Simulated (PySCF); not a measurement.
**CH5NOSi: NMR shifts, electronic excitations and K edges in gas and solvents**

Aim: compute the NMR shifts, electronic excitations and K edges of CH5NOSi (`NC(=O)[SiH3]`), and see what a dielectric continuum does where one was used.

Programs: PySCF 2.14.0, with density-fitted response routines of our own. Each step states its level of theory. These are calculated values for one molecule, in the gas phase or a continuum, unless marked as measured. Atoms count from 0, in the outputs and in this text.

## Step 1: Starting geometry

9 atoms, charge 0, multiplicity 1; geometry from: GFN2-xTB.

Bonds of the start (Å): N0–C1 1.35, C1–O2 1.22, C1–Si3 1.92, N0–H4 1.00, N0–H5 1.01, Si3–H6 1.47, Si3–H7 1.46, Si3–H8 1.46.

## Step 2: Geometry optimisation at PBE0-D3(BJ)/def2-SVP

The job: settings as JSON, then the geometry in Å.

```
{"job": {"xc": "PBE0", "basis": "def2-SVP", "d3": "d3bj", "grid": 1, "kind": "geom"}, "charge": 0, "multiplicity": 1}
N     -1.450137    -0.256690    -0.431055
C     -0.549194     0.051981     0.529780
O     -0.894999     0.258457     1.677691
Si     1.303310     0.157224     0.035544
H     -1.174021    -0.428266    -1.380706
H     -2.429773    -0.317357    -0.194079
H      1.405598    -0.138013    -1.399599
H      2.035012    -0.832521     0.819264
H      1.767765     1.511179     0.317980
```

Standard output:

```text
step   0  E = -460.05355288  max force = 0.011779
step   1  E = -460.05522994  max force = 0.001637
step   2  E = -460.05520946  max force = 0.003366
step   3  E = -460.05525515  max force = 0.001054
step   4  E = -460.05525904  max force = 0.000422
optimisation converged
```

Run time: 17 s. Hardware: 1 thread, shared host.

Along the way:

```
step  energy from step 0 (eV)  largest force component (eV/Å)
   0                   0.0000                          0.6057
   1                  -0.0456                          0.0842
   2                  -0.0451                          0.1731
   3                  -0.0463                          0.0542
   4                  -0.0464                          0.0217
```

Close pairs (by a distance rule), those that changed most:

```
  bond  before (Å)  after (Å)  change (Å)
Si3–H7       1.459      1.490      +0.030
Si3–H8       1.459      1.489      +0.030
Si3–H6       1.469      1.499      +0.030
C1–Si3       1.920      1.931      +0.011
 N0–H4       1.004      1.010      +0.006
 N0–H5       1.010      1.015      +0.005
 N0–C1       1.353      1.357      +0.004
 C1–O2       1.217      1.216      -0.001
```

The next job starts from the end point, and lists it.

```
                         at the end point                 value
  point group (found at 0.08 Å tolerance)                    Cs
rotational constants (GHz, main isotopes)  10.189, 4.332, 3.154
                        dipole moment (D)                  3.50
```

## Step 3: Shielding tensors: PBE0/pcSseg-1 in acetone

The job: settings as JSON, then the geometry in Å.

```
{"job": {"kind": "nmr", "xc": "PBE0", "basis": "pcSseg-1", "solvent": "acetone", "pop": true}, "charge": 0, "multiplicity": 1}
N     -1.474080    -0.360572    -0.377243
C     -0.548625    -0.032738     0.559146
O     -0.826316     0.204255     1.718802
Si     1.306198     0.058962     0.029856
H     -1.221172    -0.549447    -1.336477
H     -2.450315    -0.411277    -0.104060
H      1.496945    -0.232672    -1.427945
H      2.057374    -0.942266     0.837488
H      1.794170     1.433800     0.329704
```

With the program's defaults for keys left out, this is: GIAO PBE0/pcSseg-1 NMR shielding, non-relativistic, IEF-PCM acetone.

Standard output:

```text
coarse grid: 7960 points
cycle   1  E = -460.1132936206  dE =  3.876e-01  |g| = 7.668e-01  |ddm| = 2.613e+00
cycle   2  E = -459.7505837073  dE =  3.627e-01  |g| = 1.549e+00  |ddm| = 1.743e+00
cycle   3  E = -460.2206035114  dE = -4.700e-01  |g| = 1.452e-01  |ddm| = 1.314e+00
cycle   4  E = -460.2239291610  dE = -3.326e-03  |g| = 7.354e-02  |ddm| = 1.305e-01
cycle   5  E = -460.2249762774  dE = -1.047e-03  |g| = 1.114e-02  |ddm| = 4.507e-02
cycle   6  E = -460.2250039909  dE = -2.771e-05  |g| = 3.645e-03  |ddm| = 1.110e-02
cycle   7  E = -460.2250070515  dE = -3.061e-06  |g| = 5.701e-04  |ddm| = 3.379e-03
final grid: 72200 points
cycle   8  E = -460.2544124970  dE = -1.705e-06  |g| = 1.057e-02  |ddm| = 1.362e-02
cycle   9  E = -460.2543541295  dE =  5.837e-05  |g| = 2.063e-02  |ddm| = 1.876e-02
cycle  10  E = -460.2544331633  dE = -7.903e-05  |g| = 8.335e-04  |ddm| = 1.297e-02
cycle  11  E = -460.2544333020  dE = -1.387e-07  |g| = 1.386e-04  |ddm| = 7.227e-04
cycle  12  E = -460.2544333055  dE = -3.516e-09  |g| = 6.067e-05  |ddm| = 1.292e-04
cycle  13  E = -460.2544333062  dE = -6.785e-10  |g| = 2.012e-05  |ddm| = 4.814e-05
converged SCF energy = -460.2544333062

GIAO shielding tensors (ppm)
atom      isotropic    diamagn.    paramagn.     s11        s22        s33       span
  0 N      119.071     322.905    -203.835    -15.695    147.300    225.607    241.303
  1 C        3.005     249.232    -246.228    -74.964    -14.513     98.491    173.455
  2 O     -120.074     401.535    -521.610   -488.566   -188.045    316.388    804.954
  3 Si     436.477     879.294    -442.817    413.741    432.154    463.536     49.795
  4 H       25.072      31.539      -6.467     21.444     24.056     29.717      8.273
  5 H       25.692      29.634      -3.942     20.480     23.039     33.559     13.079
  6 H       27.167      28.690      -1.523     23.879     26.011     31.610      7.731
  7 H       27.319      28.148      -0.830     24.725     25.623     31.607      6.882
  8 H       27.336      28.260      -0.924     24.706     25.664     31.638      6.932
```

Wall time 11 s (1 thread, shared host).

The references, computed at this level on geometries of the same kind, shield at (ppm): 1H TMS 31.24, 13C TMS 185.4, 29Si TMS 351.8, 15N NH3 268.4, 17O H2O 342.8. Their shielding less the atom's gives the shift. The references are single molecules in the same continuum, so shifts against H2O, NH3, PH3, H3PO4 or CFCl3 are not on the usual liquid scales and can be off by tens of ppm. Atoms listed in one row are averaged.

```
     atoms                         environment  σ (ppm)  δ (ppm)
        C1                     carbonyl carbon      3.0    182.4
    H4, H5  hydrogen on an amide-type nitrogen    25.38     5.86
H6, H7, H8   hydrogen on a silicon bonded to C    27.27     3.97
        N0                 amide-type nitrogen    119.1    149.4
        O2          amide-type carbonyl oxygen   -120.1    462.8
       Si3            silicon bonded to C, 3 H    436.5    -84.7
```

Charges from the same density, by scheme (e):

```
atoms  Mulliken    IAO  Hirshfeld  ESP fit
   N0     -0.37  -0.48      -0.15    -0.85
   C1      0.16   0.21       0.08     0.59
   O2     -0.49  -0.54      -0.34    -0.60
  Si3      0.48   0.53       0.31     0.19
```

Mayer bond orders: N0–C1 1.24, C1–O2 1.80, C1–Si3 0.83.

## Step 4: Nuclear shieldings: PBE0/pcSseg-1 in tetrahydrofuran

Settings changed since step 3:

```diff
@@ -1,2 +1,2 @@
-{"job": {"kind": "nmr", "xc": "PBE0", "basis": "pcSseg-1", "solvent": "acetone", "pop": true}, "charge": 0, "multiplicity": 1}
+{"job": {"kind": "nmr", "xc": "PBE0", "basis": "pcSseg-1", "solvent": "tetrahydrofuran", "pop": false}, "charge": 0, "multiplicity": 1}
 N     -1.474080    -0.360572    -0.377243
```

With the program's defaults for keys left out, this is: GIAO PBE0/pcSseg-1 NMR shielding, non-relativistic, IEF-PCM tetrahydrofuran.

Standard output:

```text
coarse grid: 7960 points
cycle   1  E = -460.1096071773  dE =  3.912e-01  |g| = 7.702e-01  |ddm| = 2.613e+00
cycle   2  E = -459.7214408265  dE =  3.882e-01  |g| = 1.587e+00  |ddm| = 1.810e+00
cycle   3  E = -460.2187985020  dE = -4.974e-01  |g| = 1.471e-01  |ddm| = 1.375e+00
cycle   4  E = -460.2221569589  dE = -3.358e-03  |g| = 7.678e-02  |ddm| = 1.343e-01
cycle   5  E = -460.2233012276  dE = -1.144e-03  |g| = 1.125e-02  |ddm| = 4.712e-02
cycle   6  E = -460.2233291948  dE = -2.797e-05  |g| = 3.879e-03  |ddm| = 1.137e-02
cycle   7  E = -460.2233326769  dE = -3.482e-06  |g| = 6.299e-04  |ddm| = 3.632e-03
final grid: 72200 points
cycle   8  E = -460.2527441685  dE = -1.145e-06  |g| = 1.074e-02  |ddm| = 1.371e-02
cycle   9  E = -460.2526821281  dE =  6.204e-05  |g| = 2.116e-02  |ddm| = 1.926e-02
cycle  10  E = -460.2527654889  dE = -8.336e-05  |g| = 8.685e-04  |ddm| = 1.342e-02
cycle  11  E = -460.2527656397  dE = -1.508e-07  |g| = 1.419e-04  |ddm| = 7.527e-04
cycle  12  E = -460.2527656434  dE = -3.680e-09  |g| = 6.224e-05  |ddm| = 1.303e-04
cycle  13  E = -460.2527656441  dE = -7.236e-10  |g| = 2.004e-05  |ddm| = 4.948e-05
converged SCF energy = -460.2527656441

GIAO shielding tensors (ppm)
atom      isotropic    diamagn.    paramagn.     s11        s22        s33       span
  0 N      120.606     322.927    -202.321    -12.275    146.956    227.136    239.410
  1 C        3.627     249.228    -245.600    -75.790    -11.685     98.358    174.148
  2 O     -127.076     401.243    -528.319   -501.118   -195.646    315.538    816.656
  3 Si     436.948     879.293    -442.345    414.981    432.166    463.697     48.715
  4 H       25.225      31.665      -6.440     21.578     24.203     29.894      8.316
  5 H       25.779      29.717      -3.938     20.553     23.130     33.652     13.099
  6 H       27.203      28.741      -1.538     23.917     26.056     31.634      7.717
  7 H       27.305      28.133      -0.828     24.712     25.604     31.601      6.889
  8 H       27.322      28.243      -0.921     24.691     25.644     31.631      6.940
```

Wall time 6.7 s (1 thread, shared host).

Key values: δ C1 181.7, N0 147.5, O2 468.9, Si3 -85.1, H4 5.74, H6 3.97 ppm (means over like atoms).

## Step 5: Ultraviolet spectrum: PBE0/def2-SVPD

Settings changed since step 4:

```diff
@@ -1,2 +1,2 @@
-{"job": {"kind": "nmr", "xc": "PBE0", "basis": "pcSseg-1", "solvent": "tetrahydrofuran", "pop": false}, "charge": 0, "multiplicity": 1}
+{"job": {"kind": "uv", "xc": "PBE0", "basis": "def2-SVPD", "dynamic": true, "nstates": 6, "ntriplets": 0}, "charge": 0, "multiplicity": 1}
 N     -1.474080    -0.360572    -0.377243
```

Level: TDDFT PBE0/def2-SVPD, vertical, gas phase, core orbitals frozen in the response.

Standard output:

```text
coarse grid: 7960 points
cycle   1  E = -459.8830121995  dE =  3.874e-01  |g| = 7.634e-01  |ddm| = 3.327e+00
cycle   2  E = -459.2045418719  dE =  6.785e-01  |g| = 1.926e+00  |ddm| = 2.520e+00
cycle   3  E = -460.0052250269  dE = -8.007e-01  |g| = 1.316e-01  |ddm| = 2.065e+00
cycle   4  E = -460.0068712257  dE = -1.646e-03  |g| = 1.027e-01  |ddm| = 1.911e-01
cycle   5  E = -460.0090696419  dE = -2.198e-03  |g| = 1.035e-02  |ddm| = 8.864e-02
cycle   6  E = -460.0090941759  dE = -2.453e-05  |g| = 3.796e-03  |ddm| = 1.718e-02
cycle   7  E = -460.0090977347  dE = -3.559e-06  |g| = 1.161e-03  |ddm| = 5.339e-03
final grid: 72200 points
cycle   8  E = -460.0683252604  dE =  2.922e-06  |g| = 1.120e-02  |ddm| = 3.949e-02
cycle   9  E = -460.0682385090  dE =  8.675e-05  |g| = 2.370e-02  |ddm| = 2.593e-02
cycle  10  E = -460.0683497049  dE = -1.112e-04  |g| = 1.346e-03  |ddm| = 1.817e-02
cycle  11  E = -460.0683501388  dE = -4.338e-07  |g| = 1.054e-04  |ddm| = 1.390e-03
cycle  12  E = -460.0683501413  dE = -2.513e-09  |g| = 6.912e-05  |ddm| = 2.277e-04
cycle  13  E = -460.0683501423  dE = -1.055e-09  |g| = 2.081e-05  |ddm| = 7.888e-05
cycle  14  E = -460.0683501424  dE = -1.017e-10  |g| = 3.970e-06  |ddm| = 2.868e-05
converged SCF energy = -460.0683501424

Static polarisability (au): isotropic 54.676, principal 43.061 57.477 63.491

Singlet excitations
state   eV       nm        f      main configurations
  1   4.8188    257.3   0.00196   H->L 0.97
  2   6.2830    197.3   0.00125   H->L+1 0.94
  3   6.7994    182.3   0.06006   H->L+2 0.49, H-1->L 0.23, H->L+3 0.18
  4   6.9890    177.4   0.19185   H->L+2 0.45, H-1->L 0.42
  5   7.1452    173.5   0.00778   H-1->L+1 0.96
  6   7.2956    169.9   0.04080   H->L+3 0.69, H->L+4 0.21
```

Wall time 11 s (1 thread, shared host).

Frontier orbitals and where they lie:

```
orbital     eV                       atoms
 HOMO−3  -9.99  Si3 41 %, H6 28 %, H8 12 %
 HOMO−2  -9.88  Si3 40 %, H7 24 %, H8 23 %
 HOMO−1  -8.26   N0 46 %, O2 36 %, C1 11 %
   HOMO  -7.23  O2 59 %, C1 16 %, Si3 12 %
   LUMO  -0.43  C1 32 %, O2 20 %, Si3 19 %
 LUMO+1   0.19  Si3 34 %, H4 16 %, N0 11 %
 LUMO+2   0.68  Si3 46 %, H6 12 %, H8 11 %
```

With each of the 6 states as a Gaussian band of 0.4 eV half-width at 1/e, the curve within the window shown has maxima at 177 nm (ε 11,000) L/(mol cm). Beyond the last state computed it falls off for lack of states. The curve at chosen wavelengths:

nm, ε (L/mol/cm) and a bar:
```
      163       1855 #####
      168       5282 ###############
      173       9383 ##########################
      179      10661 ##############################
      184       7809 ######################
      189       4133 ############
      194       1674 #####
      199        556 ##
      205        131 
      210         40 
      215         13 
      220          5 
      225          5 
      231         13 
      236         25 
      241         42 
      246         59 
      251         73 
      257         79 
      262         75 
      267         65 
      272         51 
      277         37 
      283         23 
      288         15 
      293          9
```

Further results of this job:

```
           property  computed
  dipole moment (D)      3.65
polarisability (Å³)      8.10
 HOMO–LUMO gap (eV)      6.79
      −ε(HOMO) (eV)      7.23
C6 with itself (au)      1103
```

(Continued in part 2 of 2.)
